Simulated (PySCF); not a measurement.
# ClK (SMILES [Cl][K]): RPA/STO-3G

Aim: the energy change on altering one bond length of ClK at RPA/STO-3G, from 2 runs. The job is set up through a Python script.

The results are computed with PySCF 2.14.0.

**1. The structure to begin with**

ClK: 2 atoms, total charge 0, spin state singlet. SMILES: `[Cl][K]`. The shape is that of a PBE0-D4/def2-TZVP optimisation.

Bond lengths: Cl1–K2 2.684 Å.

**2. The energy at RPA/STO-3G**

File calc.py:

```python
# [Cl][K]
from pyscf import gto
from pyscf.gw.rpa import RPA

mol = gto.M(
    atom='''
Cl     2.159107    -0.766397     1.088010
K     -2.159107     0.766397    -1.088010
''',
    verbose=3,
    charge=0,
    basis='sto-3g',
    spin=0,
    max_memory=1860,
    unit='bohr',
)

myscf = mol.RHF()
myscf.conv_tol = 1e-10
myscf.kernel()
if not myscf.converged:
    myscf = myscf.newton().run(myscf.mo_coeff, myscf.mo_occ)

rpa = RPA(myscf, frozen=10)
rpa.kernel()
e_exx = myscf.e_tot
e_final = e_exx + rpa.e_corr
print('E(%s) = %.9f' % ('RPA', e_final))
```

Run with:

```
$ OMP_NUM_THREADS=1 python calc.py
```

Log:

```text
converged SCF energy = -1047.7385455918
E(RPA) = -1050.22339826671  E_corr = -0.0222328324190919  E_hf = -1050.20116543429
E(RPA) = -1047.760778424
```

It took 0.83 s on 1 thread of Arm Neoverse V1, shared host; peak memory 0.12 GiB.

**3. The distorted shape**

File calc.py:

```python
from pyscf import gto
from pyscf.gw.rpa import RPA

mol = gto.Mole()
mol.atom = [
    ('Cl', (2.285123, -0.811128, 1.151511)),
    ('K', (-1.142550, 0.405560, -0.575750)),
]
mol.basis = 'sto-3g'
mol.verbose = 3
mol.max_memory = 1860
mol.build()

mf = mol.RHF()
mf.conv_tol = 1e-10
mf.kernel()
if not mf.converged:
    mf = mf.newton().run(mf.mo_coeff, mf.mo_occ)

rpa = RPA(mf, frozen=10)
rpa.kernel()
e_exx = mf.e_tot
e_final = e_exx + rpa.e_corr
print(f'total energy: {e_final:.8f} hartree')
```

Run with:

```
$ OMP_NUM_THREADS=1 python calc.py
```

Log:

```text
converged SCF energy = -1047.64419585512
E(RPA) = -1050.12540859983  E_corr = -0.0220655227010511  E_hf = -1050.10334307713
total energy: -1047.66626138 hartree
```

Run time: 0.76 s. Hardware: 1 thread of Arm Neoverse V1, shared host; peak memory 0.12 GiB.

**4. What came out**

At RPA/STO-3G, 10 core orbitals frozen:

| quantity | value |
| --- | --- |
| first shape: total energy | -1047.76078 Eh |
| first shape: dipole moment (Hartree–Fock density) | 10.00 D |
| first shape: HOMO energy (Hartree–Fock orbitals) | -5.91 eV |
| first shape: LUMO energy (Hartree–Fock orbitals) | 3.93 eV |
| first shape: HOMO–LUMO gap (Hartree–Fock orbitals) | 9.84 eV |
| first shape: RPA correlation energy (valence) | -22.2 mEh |
| distorted shape: total energy | -1047.66626 Eh |
| distorted shape: dipole moment (Hartree–Fock density) | 16.38 D |
| distorted shape: HOMO energy (Hartree–Fock orbitals) | -3.32 eV |
| distorted shape: LUMO energy (Hartree–Fock orbitals) | 2.20 eV |
| distorted shape: HOMO–LUMO gap (Hartree–Fock orbitals) | 5.53 eV |
| distorted shape: RPA correlation energy (valence) | -22.1 mEh |
| energy change with the Cl1–K2 bond stretched from 2.684 to 4.027 Å | 2.572 eV |

What this shows: With the Cl1–K2 bond stretched from 2.684 to 4.027 Å the energy rises by 2.57 eV (59 kcal/mol). The first shape isn't relaxed at this level, so the change isn't measured from a minimum. 
